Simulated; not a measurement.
# BOsF6 (element-swapped structure): how the settings move a relaxation

Aim: see which settings change the result for BOsF6 (element-swapped structure), by how much, and at what cost.

Program: an electronic-structure code. Level of theory: reference: DFT r2SCAN, plane waves, PAW, scalar-relativistic, no spin polarisation. These are calculated values, not measurements.

1 further run of the same task is left out (set aside as unsound or not needed).

## 1. The structure to begin with

The structure is trigonal, space group R-3 (No. 148). Conventional cell: a = 4.974 Å, b = 4.974 Å, c = 13.274 Å, α = 90.00°, β = 90.00°, γ = 120.00°. F (site symmetry 1) is surrounded by 1 B at 1.90 Å and 1 Os at 2.26 Å. Os (site symmetry -3) has 6 F at 2.26 Å as nearest neighbours. Around B (site symmetry -3) lie 6 F at 1.90 Å.

Coordinates:

```
CELL_PARAMETERS angstrom
4.97438 0.00000 0.00000
-2.48719 4.30794 0.00000
-2.48719 1.43598 4.42472
ATOMIC_POSITIONS crystal
F 0.42100 0.98100 0.24900
F 0.01900 0.19100 0.24900
F 0.80900 0.57900 0.24900
F 0.57900 0.01900 0.75100
F 0.98100 0.80900 0.75100
F 0.19100 0.42100 0.75100
Os 0.50000 0.50000 0.50000
B 0.00000 0.00000 0.00000
```

## 2. The reference run

Contents of input.yaml:

```yaml
crystal:
  lattice:
    - [4.97438, 0.0, 0.0]
    - [-2.48719, 4.307945, 0.0]
    - [-2.48719, 1.435982, 4.424716]
  atoms:
    - { symbol: F, position: [0.421, 0.981, 0.249] }
    - { symbol: F, position: [0.019, 0.191, 0.249] }
    - { symbol: F, position: [0.809, 0.579, 0.249] }
    - { symbol: F, position: [0.579, 0.019, 0.751] }
    - { symbol: F, position: [0.981, 0.809, 0.751] }
    - { symbol: F, position: [0.191, 0.421, 0.751] }
    - { symbol: Os, position: [0.5, 0.5, 0.5] }
    - { symbol: B, position: [0.0, 0.0, 0.0] }
  symmetry: { tolerance: 0.0003 }
kpoints:
  mp_grid: { grid: [5, 5, 5], shift: [0, 0, 0] }
magnetization:
  spin_polarized: false
scf:
  occupations: { method: methfessel_paxton, width: 0.0329 }
hamiltonian:
  pseudopotentials: { kind: paw }
  xc: r2scan
basis:
  ecutwfc: 500
output:
  forces: true
  stress: true
  eigenvalues: true
  write_density: true
  write_potential: true
  elf: true
  volumetric_format: npy
relax:
  max_steps: 40
  cell: {}
```

Started as:

```
$ dft run input.yaml --threads 1 --pin off --max-ram 2560MiB --backend cpu --events-out ev --progress --plain --runs-dir out
```

Standard output, shortened:

```text
Warning: crystal.lattice misses the space group found at crystal.symmetry.tolerance 3.0e-4 in a digit that the deck types, which is why this is a warning: making the lattice exact moves one of its numbers by a whole unit of that number's last typed decimal, or more. The operation that it [...]
Warning: RAYON_NUM_THREADS=1 ignored (pool sized by the plan → 1); use --threads N
[...]
Pseudopotentials: kind: paw
Pseudopotential: F, paw, valence charge 7, recommended cutoff 500 eV (meta_gga), F.paw
Pseudopotential: Os, paw, valence charge 16, recommended cutoff 500 eV (meta_gga), Os.paw
Pseudopotential: B, paw, valence charge 3, recommended cutoff 500 eV (meta_gga), B.paw
Functional definition: r2SCAN
[...]
Crystal: 8 atoms, lattice volume = 94.819 Å³
Basis set: ecut = 500 eV, 2399 PW (Γ), exchange–correlation on 160×160×160 points (64 copies of the dense FFT grid, shifted against one another)
Bands: 39, of which v1, the nominal top of the filled ones, is band 31 counted from 1 (30 counted from 0)
Symmetry: 6 space group operations
Space group: R-3 (ITA 148), of the structure as read, at distance tolerance 1.4e-3 Å
k-points: 23 of 125
[...]
SCF iter   1: F=—  HF=-16404.097105 eV  |F-HF|=—  |Δ(HF+E_count)|=         —  Δρ=1.83e-2  dr2=3.59e-1  dr2_τ=3.59e-1  ethr=1.77e-3  ⟨swp⟩=6.6  Hψ=3427  notcnv=0  defer=6
[...]
relax step   1: F+E_penalty+E_count = -16404.13063235 eV  Δ(F+E_penalty+E_count) = +0.000e0 eV  max|allowed force component| = 2.766e0 eV/Å  Δτ_max = 0.0000 Å  P = -33.105 GPa  Ω = 94.819 Å³  (11 SCF iters, dr2 threshold 1.00e-7 eV, accepted)
[...]
  atom   2  F      0.00024574    -0.00032110    -0.00047913
  atom   3  F      0.00015521     0.00037337    -0.00047913
  atom   4  F      0.00040095     0.00005227     0.00047913
  atom   5  F     -0.00024574     0.00032110     0.00047913
  atom   6  F     -0.00015521    -0.00037337     0.00047913
  atom   7  Os     0.00000000     0.00000000     0.00000000
  atom   8  B     -0.00000000    -0.00000000     0.00000000
[...]
--- Stress (GPa, compression-positive) ---
        0.002075      -0.000022       0.000000
        0.000022       0.002075       0.000000
       -0.000000       0.000000       0.008382
  P = ⅓ Tr σ = 0.0042 GPa (0.042 kbar)
--- Band table (eV; the first three rows and the last of 23) ---
[...]
--- Relaxed structure (8 steps of the walk, 8 accepted, 2 SCFs on fresh bases) ---
  F+E_penalty+E_count = -16409.57803747 eV   max|allowed force component| = 4.791e-4 eV/Å   (the final SCF, on the basis selected at the relaxed cell)
  cell:  # Å, volume = 76.3816 Å³
    - [4.600550454647852, -1.381765396904156e-17, -2.649804452298034e-17]
    - [-2.300275227323926, 3.9841935651170854, -1.5007337134457485e-7]
    - [-2.300275227323926, 1.3280646786703685, 4.167145899943777]
  atoms:
    - { symbol: F, position: [0.36321288574860394, 0.9302697535210005, 0.22132362494832533] }
    - { symbol: F, position: [0.0697302464789994, 0.21161950727927797, 0.22132362494832533] }
    - { symbol: F, position: [0.788380492720722, 0.6367871142513957, 0.2213236249483254] }
    - { symbol: F, position: [0.6367871142513958, 0.06973024647899934, 0.7786763750516745] }
    - { symbol: F, position: [0.9302697535210005, 0.7883804927207221, 0.7786763750516744] }
    - { symbol: F, position: [0.21161950727927797, 0.36321288574860394, 0.7786763750516743] }
    - { symbol: Os, position: [0.49999999999999983, 0.4999999999999999, 0.49999999999999983] }
    - { symbol: B, position: [6.735894665996853e-19, -8.865889757221726e-20, 1.1715648385521211e-18] }
```

Run time: 81 s. Hardware: 1 thread of Intel Xeon 6975P-C (Granite Rapids), shared host; peak memory 0.75 GiB.

## 3. Variant: n_extra_bands 1

input.yaml, as its differences from that of step 2:

```diff
@@ -21,2 +21,3 @@
   occupations: { method: methfessel_paxton, width: 0.0329 }
+  n_extra_bands: 1
 hamiltonian:
```

Started as:

```
$ dft run input.yaml --threads 1 --pin off --max-ram 2560MiB --backend cpu --events-out ev --progress --plain --runs-dir out
```

Standard output, shortened:

```text
Warning: crystal.lattice misses the space group found at crystal.symmetry.tolerance 3.0e-4 in a digit that the deck types, which is why this is a warning: making the lattice exact moves one of its numbers by a whole unit of that number's last typed decimal, or more. The operation that it [...]
Warning: RAYON_NUM_THREADS=1 ignored (pool sized by the plan → 1); use --threads N
scf.n_extra_bands = 1 over 31 filled bands (N_el = 61.0): the run solves 32 bands
[...]
Pseudopotentials: kind: paw
Pseudopotential: F, paw, valence charge 7, recommended cutoff 500 eV (meta_gga), F.paw
Pseudopotential: Os, paw, valence charge 16, recommended cutoff 500 eV (meta_gga), Os.paw
Pseudopotential: B, paw, valence charge 3, recommended cutoff 500 eV (meta_gga), B.paw
Functional definition: r2SCAN
[...]
Crystal: 8 atoms, lattice volume = 94.819 Å³
Basis set: ecut = 500 eV, 2399 PW (Γ), exchange–correlation on 160×160×160 points (64 copies of the dense FFT grid, shifted against one another)
[...]
--- Band table (eV; the first three rows and the last of 23) ---
[...]
--- Relaxed structure (8 steps of the walk, 8 accepted, 2 SCFs on fresh bases) ---
  F+E_penalty+E_count = -16409.57803744 eV   max|allowed force component| = 4.830e-4 eV/Å   (the final SCF, on the basis selected at the relaxed cell)
  cell:  # Å, volume = 76.3816 Å³
    - [4.600552542012752, -2.1059350971318427e-17, -2.6498638371791453e-17]
    - [-2.300276271006376, 3.9841953728281165, -1.5007343943596699e-7]
    - [-2.300276271006376, 1.3280652812405982, 4.167142878128765]
  atoms:
    - { symbol: F, position: [0.36321282593297827, 0.9302697195324136, 0.22132378079481868] }
    - { symbol: F, position: [0.06973028046758652, 0.21161932560574603, 0.22132378079481863] }
    - { symbol: F, position: [0.7883806743942542, 0.6367871740670216, 0.2213237807948187] }
    - { symbol: F, position: [0.6367871740670217, 0.06973028046758645, 0.7786762192051812] }
    - { symbol: F, position: [0.9302697195324132, 0.7883806743942539, 0.778676219205181] }
    - { symbol: F, position: [0.21161932560574614, 0.3632128259329782, 0.7786762192051813] }
    - { symbol: Os, position: [0.5, 0.5, 0.4999999999999999] }
    - { symbol: B, position: [-2.4304426825238104e-18, -1.1329616400661227e-18, -9.816641769689012e-19] }
```

Wall time 83 s (1 thread of Intel Xeon 6975P-C (Granite Rapids), shared host); peak memory 0.76 GiB.

The changed band count doesn't alter the result here (within 0.5 meV/atom). Cost: 97 SCF cycles against 96.

## 4. Changing settings: occupations.method fermi_dirac, occupations.width 0.15, hubbard.sites [{species: Os, l: d, u_eff: 5.0}], hubbard.double_counting fll

input.yaml, as its differences from that of step 2:

```diff
@@ -20,3 +20,3 @@
 scf:
-  occupations: { method: methfessel_paxton, width: 0.0329 }
+  occupations: { method: fermi_dirac, width: 0.15 }
 hamiltonian:
@@ -24,2 +24,3 @@
   xc: r2scan
+  hubbard: { sites: [{ species: Os, l: d, u_eff: 5.0 }], double_counting: fll }
 basis:
```

Started as:

```
$ dft run input.yaml --threads 1 --pin off --max-ram 2560MiB --backend cpu --events-out ev --progress --plain --runs-dir out
```

Standard output, shortened:

```text
Warning: crystal.lattice misses the space group found at crystal.symmetry.tolerance 3.0e-4 in a digit that the deck types, which is why this is a warning: making the lattice exact moves one of its numbers by a whole unit of that number's last typed decimal, or more. The operation that it [...]
Warning: RAYON_NUM_THREADS=1 ignored (pool sized by the plan → 1); use --threads N
F: projections on atomic orbitals take those of the free atom [He] 2s2 2p5, of charge +0.00 (hamiltonian.pseudopotentials.projection_atoms); the dataset's partial waves leave at most 1.6e-8 of an orbital's norm unspanned inside its sphere
Os: projections on atomic orbitals take those of the free atom [Kr 4d10 4f14] 5s2 5p6 5d6 6s2, of charge +0.00 (hamiltonian.pseudopotentials.projection_atoms); the dataset's partial waves leave at most 7.8e-5 of an orbital's norm unspanned inside its sphere
[...]
--- Band table (eV; the first three rows and the last of 23) ---
[...]
Occupation matrices written to <dir>
--- Relaxed structure (9 steps of the walk, 9 accepted, 2 SCFs on fresh bases) ---
  F+E_penalty+E_count = -16406.65014005 eV   max|allowed force component| = 4.951e-4 eV/Å   (the final SCF, on the basis selected at the relaxed cell)
  cell:  # Å, volume = 78.0802 Å³
    - [4.634070137501525, 2.756349062355455e-18, -2.2762325933073627e-17]
    - [-2.3170350687507626, 4.013222461995165, -1.5116680828758818e-7]
    - [-2.3170350687507626, 1.337740978807422, 4.198411674061812]
  atoms:
    - { symbol: F, position: [0.3573146671351467, 0.9251628608011222, 0.2190739978908624] }
    - { symbol: F, position: [0.07483713919887797, 0.21307780844316215, 0.21907399789086243] }
    - { symbol: F, position: [0.7869221915568381, 0.6426853328648533, 0.21907399789086252] }
    - { symbol: F, position: [0.6426853328648534, 0.07483713919887791, 0.7809260021091379] }
    - { symbol: F, position: [0.925162860801122, 0.786922191556838, 0.7809260021091377] }
    - { symbol: F, position: [0.21307780844316238, 0.35731466713514654, 0.7809260021091379] }
    - { symbol: Os, position: [0.5, 0.5, 0.5] }
    - { symbol: B, position: [1.3481215606219476e-19, 3.773042878676275e-20, -1.0758487585731338e-18] }
```

It took 1.7 min on 1 thread of Intel Xeon 6975P-C (Granite Rapids), shared host; peak memory 0.82 GiB.

Changing the smearing and Hubbard U moves the energy by +378.9 meV/atom (σ→0 values), and the final volume goes from 76.38 to 78.08 Å³. The U term adds an energy of its own, so the shift says nothing about which run is better. Cost: 114 SCF cycles against 96.

## 5. Changed: mp_grid.grid [2, 2, 2], eigensolver.kind davidson, accuracy medium

input.yaml, as its differences from that of step 2:

```diff
@@ -16,3 +16,3 @@
 kpoints:
-  mp_grid: { grid: [5, 5, 5], shift: [0, 0, 0] }
+  mp_grid: { grid: [2, 2, 2], shift: [0, 0, 0] }
 magnetization:
@@ -21,2 +21,3 @@
   occupations: { method: methfessel_paxton, width: 0.0329 }
+  eigensolver: { kind: davidson }
 hamiltonian:
@@ -30,6 +31,2 @@
   eigenvalues: true
-  write_density: true
-  write_potential: true
-  elf: true
-  volumetric_format: npy
 relax:
@@ -37 +34,2 @@
   cell: {}
+accuracy: medium
```

Started as:

```
$ dft run input.yaml --threads 1 --pin off --max-ram 2560MiB --backend cpu --events-out ev --progress --plain --runs-dir out
```

Standard output, shortened:

```text
Warning: crystal.lattice misses the space group found at crystal.symmetry.tolerance 3.0e-4 in a digit that the deck types, which is why this is a warning: making the lattice exact moves one of its numbers by a whole unit of that number's last typed decimal, or more. The operation that it [...]
Warning: RAYON_NUM_THREADS=1 ignored (pool sized by the plan → 1); use --threads N
[...]
Pseudopotentials: kind: paw
Pseudopotential: F, paw, valence charge 7, recommended cutoff 500 eV (meta_gga), F.paw
Pseudopotential: Os, paw, valence charge 16, recommended cutoff 500 eV (meta_gga), Os.paw
Pseudopotential: B, paw, valence charge 3, recommended cutoff 500 eV (meta_gga), B.paw
Functional definition: r2SCAN
[...]
Crystal: 8 atoms, lattice volume = 94.819 Å³
Basis set: ecut = 500 eV, 2399 PW (Γ), exchange–correlation on 160×160×160 points (64 copies of the dense FFT grid, shifted against one another)
Bands: 39, of which v1, the nominal top of the filled ones, is band 31 counted from 1 (30 counted from 0)
Symmetry: 6 space group operations
[...]
  P = ⅓ Tr σ = 0.0036 GPa (0.036 kbar)
--- Band table (eV) ---
[...]
--- Relaxed structure (8 steps of the walk, 8 accepted, 2 SCFs on fresh bases) ---
  F+E_penalty+E_count = -16409.59725882 eV   max|allowed force component| = 4.049e-3 eV/Å   (the final SCF, on the basis selected at the relaxed cell)
  cell:  # Å, volume = 76.0561 Å³
    - [4.598113208776311, -1.5610171005610108e-17, -2.8615097710324854e-17]
    - [-2.2990566043881553, 3.982082848277062, -1.4999386657276183e-7]
    - [-2.2990566043881553, 1.3273611058870365, 4.153783499828641]
  atoms:
    - { symbol: F, position: [0.3648113777649913, 0.9321859460559034, 0.2221787165969815] }
    - { symbol: F, position: [0.06781405394409659, 0.2104467151121065, 0.22217871659698152] }
    - { symbol: F, position: [0.7895532848878937, 0.6351886222350085, 0.22217871659698163] }
    - { symbol: F, position: [0.6351886222350085, 0.06781405394409662, 0.7778212834030184] }
    - { symbol: F, position: [0.9321859460559033, 0.7895532848878934, 0.7778212834030183] }
    - { symbol: F, position: [0.21044671511210644, 0.3648113777649913, 0.7778212834030185] }
    - { symbol: Os, position: [0.49999999999999994, 0.5, 0.4999999999999999] }
    - { symbol: B, position: [1.463140303077946e-18, 6.324506077742414e-19, 2.450331927214609e-19] }
```

It took 43 s on 1 thread of Intel Xeon 6975P-C (Granite Rapids), shared host; peak memory 0.66 GiB.

Changing the k-point mesh, solver and accuracy level moves the energy by -2.4 meV/atom, and the final volume goes from 76.38 to 76.06 Å³.

## 6. Comparison

| run | ending | energy change | pressure (GPa) | gap (eV) | force (eV/Å) | cycles | time |
| --- | --- | --- | --- | --- | --- | --- | --- |
| reference | converged | 0 | 0.0 | 0.00 | 0.00 | 96 | 81 s |
| 1: n_extra_bands 1 | converged | 0.0 meV/atom | 0.0 | 0.00 | 0.00 | 97 | 83 s |
| 2: occupations.method fermi_dirac, occupations.width 0.15, hubbard.sites [{species: Os, l: d, u_eff: 5.0}], hubbard.double_counting fll | converged | +378.9 meV/atom (σ→0) (U changed: no physical gain or loss) | 0.0 | 0.00 | 0.00 | 114 | 1.7 min |
| 3: mp_grid.grid [2, 2, 2], eigensolver.kind davidson, accuracy medium | converged | -2.4 meV/atom | 0.0 | 0.00 | 0.00 | 103 | 43 s |

Times don't compare one to one where runs were asked for different outputs or read a saved state (see the inputs); cycles may leave out searches for a lower state.

Of the converged runs whose energies compare with the reference's, «mp_grid.grid [2, 2, 2], eigensolver.kind davidson, accuracy medium» moves the energy most (-2.4 meV/atom). A changed U is a change of model: its shifts are not errors of convergence. The reference has no spin polarisation; with Os present, a magnetic state may lie lower.

Caveats on the reference run: its mesh is coarse for a cell with so small a gap or none.
